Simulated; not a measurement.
# Pd3WC4: one candidate structure

Aim: relax Pd3WC4 from this start, VCu3S4 type (P-43m, No. 215), and see where it ends.

Method: DFT PBE, scalar-relativistic, plane waves, PAW.

### 1 The system as given

The structure is cubic, space group P-43m (No. 215). The conventional cell has a = 4.677 Å, b = 4.677 Å, c = 4.677 Å, α = 90.00°, β = 90.00°, γ = 90.00°. Pd (site symmetry -42m) has 4 C at 1.99 Å in its first shell of neighbours. W (site symmetry -43m) has 4 C at 1.90 Å in its first shell of neighbours. Around C (site symmetry 3m) lie 1 W at 1.90 Å and 3 Pd at 1.99 Å.

Coordinates:

```xyz
8
Lattice="4.6774 0.0000 0.0000 0.0000 4.6774 0.0000 0.0000 0.0000 4.6774" Properties=species:S:1:pos:R:3 pbc="T T T"
Pd    2.3387    0.0000    0.0000
Pd    0.0000    2.3387    0.0000
Pd    0.0000    0.0000    2.3387
W     0.0000    0.0000    0.0000
C     1.0992    1.0992    1.0992
C     1.0992    3.5782    3.5782
C     3.5782    3.5782    1.0992
C     3.5782    1.0992    3.5782
```

### 2 Probe: one point at the start

Contents of input.yaml:

```yaml
crystal:
  lattice:
    - [4.6773990012, 0.0, 0.0]
    - [0.0, 4.6773990012, 0.0]
    - [0.0, 0.0, 4.6773990012]
  atoms:
    - { symbol: Pd, position: [0.5, 0.0, 0.0] }
    - { symbol: Pd, position: [0.0, 0.5, 0.0] }
    - { symbol: Pd, position: [0.0, 0.0, 0.5] }
    - { symbol: W, position: [0.0, 0.0, 0.0] }
    - { symbol: C, position: [0.235, 0.235, 0.235] }
    - { symbol: C, position: [0.235, 0.765, 0.765] }
    - { symbol: C, position: [0.765, 0.765, 0.235] }
    - { symbol: C, position: [0.765, 0.235, 0.765] }
basis:
  ecutwfc: 420
kpoints:
  mp_grid: { grid: [4, 4, 4] }
hamiltonian:
  xc: pbe
scf:
  occupations: { method: gaussian, width: 0.1 }
  lower_state_search: "off"
output:
  forces: true
  stress: true
  eigenvalues: true
```

Command:

```sh
> dft run input.yaml --threads 1 --pin off --max-ram 2560MiB --backend cpu --events-out ev --progress --plain --runs-dir out
```

The program printed, shortened:

```text
[...]
SCF converged after 7 iterations
Free energy (F): -32289.321511 eV
[...]
E sigma→0 (E₀):  -32289.311790 eV
Entropy (-TS):   -0.019444 eV (-2.430 meV/atom)
Fermi energy:    13.609178 eV
[...]
--- Forces (eV/Å), atoms counted from 1 ---
  atom   1  Pd     0.00000000     0.00000000     0.00000000
  atom   2  Pd    -0.00000000     0.00000000    -0.00000000
  atom   3  Pd    -0.00000000    -0.00000000     0.00000000
  atom   4  W     -0.00000000    -0.00000000     0.00000000
  atom   5  C      1.55212003     1.55212003     1.55212003
  atom   6  C      1.55212003    -1.55212003    -1.55212003
  atom   7  C     -1.55212003    -1.55212003     1.55212003
  atom   8  C     -1.55212003     1.55212003    -1.55212003
[...]
--- Stress (GPa, compression-positive) ---
       66.824478      -0.000000      -0.000000
        0.000000      66.824478      -0.000000
        0.000000       0.000000      66.824478
  P = ⅓ Tr σ = 66.8245 GPa (668.245 kbar)
--- Band table (eV; the first three rows and the last of 10) ---
[...]
```

It took 4.7 s on 1 thread of Arm Neoverse V1, shared host; peak memory 0.33 GiB.

From the probe: pressure 66.8 GPa, largest force 2.69 eV/Å, gap on this mesh none (metal). With stress or forces this large, a rough relaxation on a coarse mesh goes ahead of the careful one.

### 3 A loose first relaxation

input.yaml, as its differences from that of step 2:

```diff
@@ -27 +27,6 @@
   eigenvalues: true
+relax:
+  adjacent_minimum: "off"
+  f_tol: 0.04
+  max_steps: 70
+  cell: { stress_tol: 0.4 }
```

Command:

```sh
> dft run input.yaml --threads 1 --pin off --max-ram 2560MiB --backend cpu --events-out ev --progress --plain --runs-dir out
```

The program printed:

```text
Warning: RAYON_NUM_THREADS=1 ignored (pool sized by the plan → 1); use --threads N
Engine: dft, aarch64-unknown-linux-gnu
Pseudopotentials: kind: paw
Pseudopotential: Pd, paw, valence charge 18, recommended cutoff 420 eV (normal), Pd.paw
Pseudopotential: W, paw, valence charge 14, recommended cutoff 420 eV (normal), W.paw
Pseudopotential: C, paw, valence charge 4, recommended cutoff 420 eV (normal), C.paw
Functional definition: PBE
  parameter kappa = 0.804
  parameter beta = 0.06672455060314922
  exchange = pbe_x(kappa = kappa, mu = beta*pi^2/3)
  correlation = pbe_c(beta = beta)
Crystal: 8 atoms, lattice volume = 102.332 Å³
Basis set: ecut = 420 eV, 2007 PW (Γ), exchange–correlation on 64×64×64 points (8 copies of the dense FFT grid, shifted against one another)
Bands: 51, of which v1, the nominal top of the filled ones, is band 42 counted from 1 (41 counted from 0)
Symmetry: 24 space group operations
Space group: P-43m (ITA 215), of the structure as read, at distance tolerance 4.7e-5 Å
k-points: 10 of 64 (time reversal used)
Non-local potential: Pd, projectors of the file, l = 0: 2, l = 1: 2, l = 2: 2, l = 3: 1
Non-local potential: W, projectors of the file, l = 0: 3, l = 1: 2, l = 2: 2, l = 3: 1
Non-local potential: C, projectors of the file, l = 0: 2, l = 1: 2, l = 2: 1
PAW form: soft (Blöchl's): semilocal exchange-correlation on the pseudo side does not see the compensation charge
PAW one-centre angular grid: Pd, 590 points (default); XC on 64 Gauss nodes
PAW one-centre angular grid: W, 590 points (default); XC on 64 Gauss nodes
PAW one-centre angular grid: C, 110 points (default); XC on 64 Gauss nodes
Initial density: superposition of atomic densities (neutral atoms: chi_scale 0, normalization atom), corrected by the library's trained network
Initial wavefunctions: pseudopotential atomic-orbital guess
Functional: x = pbe(κ = 0.804, μ = 0.2195149727645171), c = pbe(β = 0.06672455060314922)
SCF iter   1: F=—  HF=-32289.387800 eV  |F-HF|=—  |Δ(HF+E_count)|=         —  Δρ=1.50e-2  dr2=3.68e-1  ethr=1.77e-3  ⟨swp⟩=6.7  Hψ=1968  notcnv=0  defer=2
preconditioner: auto → LDOS  [insulator: Δε(μ)=0.140 eV  Ē_g=8.955 eV  σ=0.100 eV  W_gap=0.61  n_scr=26 (ndim 8)  ℏωp=26.5 eV  f_vac=0.090  D(μ)=4.20/eV (n_scr^D=32)  ε∞_Penn≈9.7  β→1.0]
SCF iter   2: F=—  HF=-32289.327504 eV  |F-HF|=—  |Δ(HF+E_count)|=   6.03e-2  Δρ=6.08e-3  dr2=3.56e-2  ethr=4.39e-4  ⟨swp⟩=2.0  Hψ=853  notcnv=0  defer=38
SCF iter   3: F=—  HF=-32289.321856 eV  |F-HF|=—  |Δ(HF+E_count)|=   5.65e-3  Δρ=1.25e-3  dr2=1.60e-3  ethr=4.24e-5  ⟨swp⟩=2.0  Hψ=728  notcnv=0  defer=38
SCF iter   4: F=—  HF=-32289.321663 eV  |F-HF|=—  |Δ(HF+E_count)|=   1.93e-4  Δρ=2.97e-4  dr2=1.17e-4  ethr=1.90e-6  ⟨swp⟩=2.0  Hψ=715  notcnv=0  defer=38
SCF iter   5: F=—  HF=-32289.321657 eV  |F-HF|=—  |Δ(HF+E_count)|=   5.97e-6  Δρ=5.07e-5  dr2=9.27e-7  ethr=1.40e-7  ⟨swp⟩=2.0  Hψ=700  notcnv=0  defer=38
SCF iter   6: F=—  HF=-32289.321511 eV  |F-HF|=—  |Δ(HF+E_count)|=   1.45e-4  Δρ=8.76e-6  dr2=5.09e-8  ethr=1.19e-10  ⟨swp⟩=12.4  Hψ=2567  notcnv=0
SCF iter   7: F=-32289.321511 eV  HF=-32289.321511 eV  |F-HF|=1.86e-9  |Δ(HF+E_count)|=   2.06e-8  Δρ=1.95e-6  dr2=1.95e-9  ethr=6.06e-11  ⟨swp⟩=2.4  Hψ=1853  notcnv=0
SCF 1 converged in 7 iterations: F = -32289.321511 eV  dr2 = 1.95e-9
relax step   1: F+E_penalty+E_count = -32289.32151145 eV  Δ(F+E_penalty+E_count) = +0.000e0 eV  max|allowed force component| = 1.552e0 eV/Å  Δτ_max = 0.0000 Å  P = +66.824 GPa  Ω = 102.332 Å³  (7 SCF iters, dr2 threshold 1.00e-7 eV, accepted)
Crystal: 8 atoms, lattice volume = 118.030 Å³
Basis set: ecut = 420 eV, 2325 PW (Γ), exchange–correlation on 64×64×64 points (8 copies of the dense FFT grid, shifted against one another)
Initial density: handed on by an earlier stage of this run
Initial wavefunctions: those handed on with the density
SCF iter   1: F=—  HF=-32294.349309 eV  |F-HF|=—  |Δ(HF+E_count)|=         —  Δρ=5.23e-2  dr2=5.05e0  ethr=3.10e-3  ⟨swp⟩=7.5  Hψ=2029  notcnv=0
preconditioner: auto → LDOS  [metal: Δε(μ)=0.024 eV  Ē_g=8.280 eV  σ=0.100 eV  W_gap=0.13  n_scr=32 (ndim 8)  ℏωp=24.6 eV  f_vac=0.137  D(μ)=7.98/eV (n_scr^D=80)  β→1.0]
SCF iter   2: F=—  HF=-32293.660398 eV  |F-HF|=—  |Δ(HF+E_count)|=   6.89e-1  Δρ=3.91e-2  dr2=1.51e0  ethr=3.10e-3  ⟨swp⟩=2.0  Hψ=869  notcnv=0  defer=38
SCF iter   3: F=—  HF=-32293.398051 eV  |F-HF|=—  |Δ(HF+E_count)|=   2.62e-1  Δρ=6.42e-3  dr2=5.26e-2  ethr=1.80e-3  ⟨swp⟩=2.2  Hψ=891  notcnv=0  defer=38
SCF iter   4: F=—  HF=-32293.398847 eV  |F-HF|=—  |Δ(HF+E_count)|=   7.97e-4  Δρ=1.46e-3  dr2=2.45e-3  ethr=6.27e-5  ⟨swp⟩=2.0  Hψ=671  notcnv=0  defer=38
SCF iter   5: F=—  HF=-32293.399339 eV  |F-HF|=—  |Δ(HF+E_count)|=   4.92e-4  Δρ=2.68e-4  dr2=6.60e-5  ethr=2.92e-6  ⟨swp⟩=2.0  Hψ=732  notcnv=0  defer=38
SCF iter   6: F=—  HF=-32293.399137 eV  |F-HF|=—  |Δ(HF+E_count)|=   2.02e-4  Δρ=5.63e-5  dr2=3.23e-6  ethr=7.86e-8  ⟨swp⟩=2.1  Hψ=776  notcnv=0  defer=38
SCF iter   7: F=-32293.399139 eV  HF=-32293.399139 eV  |F-HF|=1.07e-8  |Δ(HF+E_count)|=   1.80e-6  Δρ=1.15e-5  dr2=1.02e-7  ethr=9.52e-10  ⟨swp⟩=11.9  Hψ=2501  notcnv=0
the search or the solves at the SCF's close seem to have found levels that the self-consistency loop had missed (the run counts 1). By its estimate they hold under 1e-12 electrons; where the run keeps them, the occupations were computed again with them
SCF 2 converged in 7 iterations: F = -32293.399139 eV  dr2 = 1.02e-7
relax step   2: F+E_penalty+E_count = -32293.39913911 eV  Δ(F+E_penalty+E_count) = -4.078e0 eV  max|allowed force component| = 6.682e-2 eV/Å  Δτ_max = 0.0317 Å  P = +24.924 GPa  Ω = 118.030 Å³  energy of the carried Pulay correction = -2.551e-2 eV  (7 SCF iters, dr2 threshold 8.00e-7 eV, accepted)
Crystal: 8 atoms, lattice volume = 135.102 Å³
Basis set: ecut = 420 eV, 2601 PW (Γ), exchange–correlation on 64×64×64 points (8 copies of the dense FFT grid, shifted against one another)
SCF iter   1: F=—  HF=-32295.732185 eV  |F-HF|=—  |Δ(HF+E_count)|=         —  Δρ=4.50e-2  dr2=4.18e0  ethr=3.10e-3  ⟨swp⟩=7.3  Hψ=2018  notcnv=0
preconditioner: auto → LDOS  [metal: Δε(μ)=0.082 eV  Ē_g=7.802 eV  σ=0.100 eV  W_gap=0.43  n_scr=32 (ndim 8)  ℏωp=23.0 eV  f_vac=0.189  D(μ)=4.97/eV (n_scr^D=32)  β→1.0]
SCF iter   2: F=—  HF=-32295.483690 eV  |F-HF|=—  |Δ(HF+E_count)|=   2.48e-1  Δρ=4.60e-2  dr2=2.95e0  ethr=3.10e-3  ⟨swp⟩=2.0  Hψ=864  notcnv=0  defer=38
SCF iter   3: F=—  HF=-32295.011224 eV  |F-HF|=—  |Δ(HF+E_count)|=   4.72e-1  Δρ=6.14e-3  dr2=4.32e-2  ethr=3.10e-3  ⟨swp⟩=2.2  Hψ=768  notcnv=0  defer=38
SCF iter   4: F=—  HF=-32295.008493 eV  |F-HF|=—  |Δ(HF+E_count)|=   2.73e-3  Δρ=1.15e-3  dr2=1.12e-3  ethr=5.14e-5  ⟨swp⟩=2.0  Hψ=790  notcnv=0  defer=38
SCF iter   5: F=—  HF=-32295.008938 eV  |F-HF|=—  |Δ(HF+E_count)|=   4.46e-4  Δρ=4.30e-4  dr2=3.29e-4  ethr=1.33e-6  ⟨swp⟩=2.0  Hψ=765  notcnv=0  defer=38
SCF iter   6: F=—  HF=-32295.008489 eV  |F-HF|=—  |Δ(HF+E_count)|=   4.49e-4  Δρ=9.51e-5  dr2=9.55e-6  ethr=3.92e-7  ⟨swp⟩=2.0  Hψ=759  notcnv=0  defer=38
SCF iter   7: F=-32295.008495 eV  HF=-32295.008495 eV  |F-HF|=4.94e-7  |Δ(HF+E_count)|=   5.09e-6  Δρ=2.15e-5  dr2=3.97e-7  ethr=9.52e-10  ⟨swp⟩=11.6  Hψ=2515  notcnv=0
SCF 3 converged in 7 iterations: F = -32295.008495 eV  dr2 = 3.97e-7
relax step   3: F+E_penalty+E_count = -32295.00849506 eV  Δ(F+E_penalty+E_count) = -1.609e0 eV  max|allowed force component| = 5.403e-2 eV/Å  Δτ_max = 0.1075 Å  P = +7.589 GPa  Ω = 135.102 Å³  energy of the carried Pulay correction = -4.946e-2 eV  (7 SCF iters, dr2 threshold 8.00e-7 eV, accepted)
[... 12 lines left out ...]
relax step   4: F+E_penalty+E_count = -32295.19384587 eV  Δ(F+E_penalty+E_count) = -1.854e-1 eV  max|allowed force component| = 2.116e-1 eV/Å  Δτ_max = 0.0482 Å  P = +1.620 GPa  Ω = 143.769 Å³  energy of the carried Pulay correction = -6.038e-2 eV  (7 SCF iters, dr2 threshold 8.00e-7 eV, accepted)
[... 9 lines left out ...]
relax step   5: F+E_penalty+E_count = -32295.20344141 eV  Δ(F+E_penalty+E_count) = -9.596e-3 eV  max|allowed force component| = 2.485e-3 eV/Å  Δτ_max = 0.0087 Å  P = +0.104 GPa  Ω = 144.365 Å³  energy of the carried Pulay correction = -6.110e-2 eV  (5 SCF iters, dr2 threshold 8.00e-7 eV, accepted)
[... 12 lines left out ...]
relax step   6: F+E_penalty+E_count = -32295.49957800 eV  Δ(F+E_penalty+E_count) = -2.961e-1 eV  max|allowed force component| = 5.137e-3 eV/Å  Δτ_max = 0.0000 Å  P = +2.774 GPa  Ω = 144.365 Å³  stress off target by 2.77e0 GPa  SCF on the basis re-selected at this cell (its energy is not comparable with the rows above)  (7 SCF iters)
[... 12 lines left out ...]
relax step   7: F+E_penalty+E_count = -32295.53819452 eV  Δ(F+E_penalty+E_count) = -3.862e-2 eV  max|allowed force component| = 2.730e-3 eV/Å  Δτ_max = 0.0167 Å  P = +0.754 GPa  Ω = 148.330 Å³  energy of the carried Pulay correction = -4.645e-3 eV  (6 SCF iters, dr2 threshold 8.00e-7 eV, accepted)
[... 9 lines left out ...]
relax step   8: F+E_penalty+E_count = -32295.53953136 eV  Δ(F+E_penalty+E_count) = -1.337e-3 eV  max|allowed force component| = 1.054e-3 eV/Å  Δτ_max = 0.0064 Å  P = -0.039 GPa  Ω = 149.987 Å³  energy of the carried Pulay correction = -6.871e-3 eV  (5 SCF iters, dr2 threshold 8.00e-7 eV, accepted)
iter 1 solved again at ethr=1.05e-7 eV; its pass at ethr=3.10e-3 eV (dr2=8.82e-5 eV) is discarded
SCF iter   1: F=—  HF=-32295.543362 eV  |F-HF|=—  |Δ(HF+E_count)|=         —  Δρ=2.48e-4  dr2=6.83e-6  ethr=1.05e-7  ⟨swp⟩=4.0  Hψ=3508  notcnv=0
preconditioner: auto → LDOS  [insulator: Δε(μ)=0.103 eV  Ē_g=7.159 eV  σ=0.100 eV  W_gap=0.53  n_scr=32 (ndim 8)  ℏωp=21.9 eV  f_vac=0.224  D(μ)=4.27/eV (n_scr^D=26)  ε∞_Penn≈10.3  β→1.0]
SCF iter   2: F=—  HF=-32295.546070 eV  |F-HF|=—  |Δ(HF+E_count)|=   2.71e-3  Δρ=4.34e-5  dr2=2.77e-6  ethr=8.13e-9  ⟨swp⟩=2.2  Hψ=869  notcnv=0
SCF iter   3: F=—  HF=-32295.546068 eV  |F-HF|=—  |Δ(HF+E_count)|=   1.88e-6  Δρ=2.00e-5  dr2=5.71e-7  ethr=3.30e-9  ⟨swp⟩=2.0  Hψ=761  notcnv=0
SCF iter   4: F=—  HF=-32295.546070 eV  |F-HF|=—  |Δ(HF+E_count)|=   1.35e-6  Δρ=3.17e-6  dr2=1.16e-8  ethr=6.80e-10  ⟨swp⟩=2.4  Hψ=735  notcnv=0
SCF iter   5: F=-32295.546070 eV  HF=-32295.546070 eV  |F-HF|=1.35e-9  |Δ(HF+E_count)|=   6.44e-8  Δρ=1.19e-6  dr2=2.69e-9  ethr=6.10e-12  ⟨swp⟩=6.9  Hψ=1969  notcnv=0
SCF 9 converged in 5 iterations: F = -32295.546070 eV  dr2 = 2.69e-9
relax step   9: F+E_penalty+E_count = -32295.54606964 eV  Δ(F+E_penalty+E_count) = -6.538e-3 eV  max|allowed force component| = 1.064e-3 eV/Å  Δτ_max = 0.0000 Å  P = -0.059 GPa  Ω = 149.987 Å³  stress off target by 5.91e-2 GPa  SCF on the basis re-selected at this cell (its energy is not comparable with the rows above)  (5 SCF iters)
basis re-selected at this cell: Δ(F+E_penalty+E_count) = -6.538e-3 eV, ΔP = -0.020 GPa vs the last step (what re-selecting the basis moved, of the pressure what is left beyond the Pulay correction that the steps carried, after the strain that the cell walked since its last selection, with what the two solves' SCF thresholds leave and, on support functions, any second-order correction that the steps lacked; it is no measure of the basis error at this ecutwfc). This SCF's stress stands 5.91e-2 GPa from its target on what of the cell is left free (relax.cell.stress_tol is 4.00e-1 GPa) and its largest allowed force component is 1.06e-3 eV/Å (relax.f_tol is 4.00e-2 eV/Å): within both
SCF converged after 5 iterations
Free energy (F): -32295.546070 eV
Harris-Foulkes:  -32295.546070 eV  (|F-HF|=1.35e-9)
Internal energy: -32295.524726 eV  (E = F + TS)
E sigma→0 (E₀):  -32295.535398 eV
Entropy (-TS):   -0.021344 eV (-2.668 meV/atom)
Fermi energy:    7.463980 eV
--- Per-component energies (eV) ---
  E_band       = -1360.092711
  E_kinetic    = 2320.173624
  E_local      = -12654.642376  (includes V_loc(G=0)·N_el)
  E_nonlocal   = 760.134422
  E_hartree    = 5222.557157
  E_xc         = -955.378982
  E_vxc        = -1098.226147  (∫ρ·V_xc dr)
  E_paw        = -20205.075938  (= ΣΔE_a)
  E_vpaw       = -1132.649502  (= ΣTr[D̂ρ^β])
  E_aug_tail   = 0.000423  (compensation charges beyond the density's cutoff)
  E_ewald      = -6783.293056
  E_smearing   = -0.021344  (= −TS)
  E_closure    = 0.000000  (closes the sum)
  Σ components = -32295.546070   (vs F -32295.546070, Δ=0.00e0)
--- Forces (eV/Å), atoms counted from 1 ---
  atom   1  Pd     0.00000000     0.00000000     0.00000000
  atom   2  Pd     0.00000000    -0.00000000    -0.00000000
  atom   3  Pd    -0.00000000     0.00000000    -0.00000000
  atom   4  W      0.00000000    -0.00000000     0.00000000
  atom   5  C      0.00106397     0.00106397     0.00106397
  atom   6  C      0.00106397    -0.00106397    -0.00106397
  atom   7  C     -0.00106397    -0.00106397     0.00106397
  atom   8  C     -0.00106397     0.00106397    -0.00106397
  max |Σ_I F_I| component: 1.34e-16 eV/Å
--- Stress (GPa, compression-positive) ---
       -0.059082       0.000000      -0.000000
        0.000000      -0.059082      -0.000000
       -0.000000      -0.000000      -0.059082
  P = ⅓ Tr σ = -0.0591 GPa (-0.591 kbar)
--- Band table (eV; the first three rows and the last of 10) ---
  k-point 0: bands = ["-77.3167", "-77.3161", "-77.3161", "-64.8098", "-43.3342", "-43.3342", "-43.3342", "-42.8768", "-42.8768", "-42.8768", "-42.8760", "-42.8760", "-42.8760", "-29.4247", "-29.4247", "-29.4247", "-3.9167", "-2.2389", "-2.2389", "-2.2389", "1.7361", "1.7361", "2.8917", "3.0021", "3.0021", "3.0021", "4.0005", "4.0005", "4.0005", "4.3397", "4.3397", "5.3451", "5.3451", "5.3451", "5.4734", "6.1594", "6.1594", "6.5264", "6.5264", "6.5264", "8.0366", "8.0366", "8.0366", "8.4922", "8.8515", "8.8515", "8.8515", "11.4246", "12.6464", "12.6464", "13.1472"]
  k-point 1: bands = ["-77.3166", "-77.3162", "-77.3161", "-64.8099", "-43.3342", "-43.3342", "-43.3322", "-42.8769", "-42.8768", "-42.8768", "-42.8761", "-42.8761", "-42.8760", "-29.4338", "-29.4249", "-29.4249", "-3.7614", "-2.3467", "-2.2070", "-2.2070", "1.7980", "1.9803", "2.8352", "2.9863", "2.9863", "3.0962", "3.8590", "3.9325", "3.9325", "4.2689", "4.5471", "5.1289", "5.3334", "5.4978", "5.4978", "5.9819", "6.0005", "6.4431", "6.4431", "6.8249", "7.5933", "7.5933", "8.0852", "8.1911", "8.7920", "9.1809", "9.1809", "11.8223", "12.6473", "12.7313", "13.1627"]
  k-point 2: bands = ["-77.3165", "-77.3163", "-77.3161", "-64.8100", "-43.3341", "-43.3341", "-43.3302", "-42.8769", "-42.8767", "-42.8767", "-42.8761", "-42.8761", "-42.8760", "-29.4430", "-29.4251", "-29.4251", "-3.5750", "-2.4862", "-2.1744", "-2.1744", "1.8649", "2.2796", "2.5977", "2.9708", "2.9708", "3.5979", "3.7523", "3.8658", "3.8658", "4.0265", "4.9101", "4.9629", "4.9769", "5.6963", "5.6994", "5.6994", "5.9039", "6.3223", "6.3223", "6.7250", "7.2673", "7.2673", "8.1532", "8.3165", "8.6261", "9.3853", "9.3853", "12.0634", "12.8214", "13.0795", "13.4234"]
  k-point 9: bands = ["-77.3163", "-77.3163", "-77.3163", "-64.8104", "-43.3350", "-43.3279", "-43.3279", "-42.8794", "-42.8794", "-42.8794", "-42.8735", "-42.8735", "-42.8735", "-29.4438", "-29.4438", "-29.4438", "-2.8134", "-2.3708", "-2.3708", "-2.3708", "2.9886", "2.9886", "2.9886", "3.4089", "3.4089", "3.4089", "3.7139", "3.7139", "3.8073", "4.3177", "4.3177", "4.3177", "5.1670", "5.1670", "5.1670", "5.2520", "5.2520", "5.2520", "5.8410", "5.8410", "6.8626", "6.8626", "6.8626", "7.6740", "10.5299", "10.5299", "10.5299", "12.6899", "12.6899", "14.0225", "14.0225"]
--- Relaxed structure (7 steps of the walk, 7 accepted, 2 SCFs on fresh bases) ---
  F+E_penalty+E_count = -32295.54606964 eV   max|allowed force component| = 1.064e-3 eV/Å   (the final SCF, on the basis selected at the relaxed cell)
  cell:  # Å, volume = 149.9870 Å³
    - [5.313139273421027, -5.649394503535892e-33, 7.832115332921274e-33]
    - [-5.007417855406814e-33, 5.313139273421027, -9.565451831376758e-33]
    - [7.57532471398152e-33, -1.6370404261233112e-32, 5.313139273421027]
  atoms:
    - { symbol: Pd, position: [0.5, -1.2053389705428615e-18, -1.1589797793682422e-20] }
    - { symbol: Pd, position: [-2.781551470483537e-19, 0.5, -1.158979779368022e-20] }
    - { symbol: Pd, position: [-2.7815514704835376e-19, -1.205338970542863e-18, 0.5] }
    - { symbol: W, position: [-2.781551470483532e-19, -1.2053389705428633e-18, -1.1589797793681331e-20] }
    - { symbol: C, position: [0.21007515457017004, 0.21007515457017004, 0.21007515457017004] }
    - { symbol: C, position: [0.21007515457017004, 0.78992484542983, 0.78992484542983] }
    - { symbol: C, position: [0.78992484542983, 0.78992484542983, 0.21007515457017004] }
    - { symbol: C, position: [0.78992484542983, 0.21007515457017004, 0.78992484542983] }
```

It took 55 s on 1 thread of Arm Neoverse V1, shared host; peak memory 0.38 GiB.

The steps of the relaxation:

```csv
step,energy from step 1 (eV/cell),largest force component (eV/Å),pressure (GPa),volume (Å³)
1,0.0000,1.5521,66.82,102.33
2,-4.0776,0.0668,24.92,118.03
3,-5.6870,0.0540,7.59,135.10
4,-5.8723,0.2116,1.62,143.77
5,-5.8819,0.0025,0.10,144.36
6,-6.1781,0.0051,2.77,144.36
7,-6.2167,0.0027,0.75,148.33
8,-6.2180,0.0011,-0.04,149.99
9,-6.2246,0.0011,-0.06,149.99
```

Step 1 is the start. Steps 6, 9 each repeat the geometry before them on a plane-wave basis chosen anew, so the energy can jump there without any move.

|  | before | after | change |
| --- | --- | --- | --- |
| a (Å) | 4.677 | 5.313 | +13.6 % |
| b (Å) | 4.677 | 5.313 | +13.6 % |
| c (Å) | 4.677 | 5.313 | +13.6 % |
| volume (Å³/atom) | 12.79 | 18.75 | +46.6 % |
| shortest distance (Å) | 1.904 | 1.933 | +1.5 % |
| space group (0.01 Å) | P-43m | P-43m | same |

Forces and stress were held to the start's 24 operations: a distortion of lower symmetry was not tested.

(Continued in part 2 of 2.)
